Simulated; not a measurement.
# Cs2I: a trial structure relaxed

Aim: relax Cs2I from this start, MgGa2 type (P6_3/mmc, No. 194), and see where it ends.

Method: DFT PBE, scalar-relativistic, plane waves, PAW.

1 further run of the same task is left out (it didn't finish).

### 1 The system as given

Symmetry: P6_3/mmc, No. 194, hexagonal system. The conventional cell has a = 5.841 Å, b = 5.841 Å, c = 9.391 Å, α = 90.00°, β = 90.00°, γ = 120.00°. Cs (site symmetry 3m) is surrounded by 4 Cs at 3.50 to 3.76 Å and 6 I at 3.86 to 4.39 Å. I (site symmetry -6m2) has 12 Cs at 3.86 to 4.39 Å as nearest neighbours.

Coordinates:

```
CELL_PARAMETERS angstrom
5.84131 0.00000 0.00000
-2.92065 5.05872 0.00000
0.00000 0.00000 9.39075
ATOMIC_POSITIONS crystal
Cs 0.33333 0.66667 0.45000
Cs 0.66667 0.33333 0.95000
Cs 0.33333 0.66667 0.05000
Cs 0.66667 0.33333 0.55000
I 0.00000 0.00000 0.25000
I 0.00000 0.00000 0.75000
```

This is candidate A: MgGa2 type (P6_3/mmc, No. 194).

### 2 Probe: one point at the start (candidate A)

input.yaml

```yaml
crystal:
  lattice:
    - [5.841308349, 0.0, 0.0]
    - [-2.9206541745, 5.0587214216, 0.0]
    - [0.0, 0.0, 9.3907455898]
  atoms:
    - { symbol: Cs, position: [0.3333333333, 0.6666666667, 0.45] }
    - { symbol: Cs, position: [0.6666666667, 0.3333333333, 0.95] }
    - { symbol: Cs, position: [0.3333333333, 0.6666666667, 0.05] }
    - { symbol: Cs, position: [0.6666666667, 0.3333333333, 0.55] }
    - { symbol: I, position: [0.0, 0.0, 0.25] }
    - { symbol: I, position: [0.0, 0.0, 0.75] }
basis:
  ecutwfc: 420
kpoints:
  mp_grid: { grid: [6, 6, 2] }
hamiltonian:
  xc: pbe
scf:
  occupations: { method: gaussian, width: 0.1 }
  lower_state_search: "off"
output:
  forces: true
  stress: true
  eigenvalues: true
```

Run with:

```console
dft run input.yaml --threads 1 --pin off --max-ram 2560MiB --backend cpu --events-out ev --progress --plain --runs-dir out
```

The program printed, cut to the lines that bear on the results:

```text
Warning: RAYON_NUM_THREADS=1 ignored (pool sized by the plan → 1); use --threads N
[...]
Pseudopotentials: kind: paw
Pseudopotential: Cs, paw, valence charge 9, recommended cutoff 420 eV (normal), Cs.paw
Pseudopotential: I, paw, valence charge 17, recommended cutoff 420 eV (normal), I.paw
Functional definition: PBE
[...]
Crystal: 6 atoms, lattice volume = 277.492 Å³
Basis set: ecut = 420 eV, 5419 PW (Γ), exchange–correlation on 80×80×128 points (8 copies of the dense FFT grid, shifted against one another)
Bands: 42, of which v1, the nominal top of the filled ones, is band 35 counted from 1 (34 counted from 0)
Symmetry: 24 space group operations
Space group: P63/mmc (ITA 194), of the structure as read, at distance tolerance 6.5e-5 Å
[...]
SCF converged after 8 iterations
Free energy (F): -37711.674984 eV
[...]
E sigma→0 (E₀):  -37711.655330 eV
Entropy (-TS):   -0.039307 eV (-6.551 meV/atom)
Fermi energy:    8.531869 eV
[...]
--- Forces (eV/Å), atoms counted from 1 ---
  atom   1  Cs    -0.00000000     0.00000000    -0.19222599
  atom   2  Cs     0.00000000    -0.00000000    -0.19222599
  atom   3  Cs    -0.00000000     0.00000000     0.19222599
  atom   4  Cs     0.00000000    -0.00000000     0.19222599
  atom   5  I     -0.00000000     0.00000000     0.00000000
  atom   6  I     -0.00000000    -0.00000000     0.00000000
[...]
--- Stress (GPa, compression-positive) ---
        3.162972       0.000000       0.000000
        0.000000       3.162972       0.000000
        0.000000       0.000000       1.184862
  P = ⅓ Tr σ = 2.5036 GPa (25.036 kbar)
--- Band table (eV; the first three rows and the last of 14) ---
[...]
```

It took 6.1 s on 1 thread of Intel Xeon 6975P-C (Granite Rapids), shared host; peak memory 0.57 GiB.

The probe gives pressure 2.5 GPa, largest force 0.19 eV/Å, gap on this mesh none (metal). By this gap the next run takes a mesh of 6×6×4.

(Continued in part 2 of 3.)
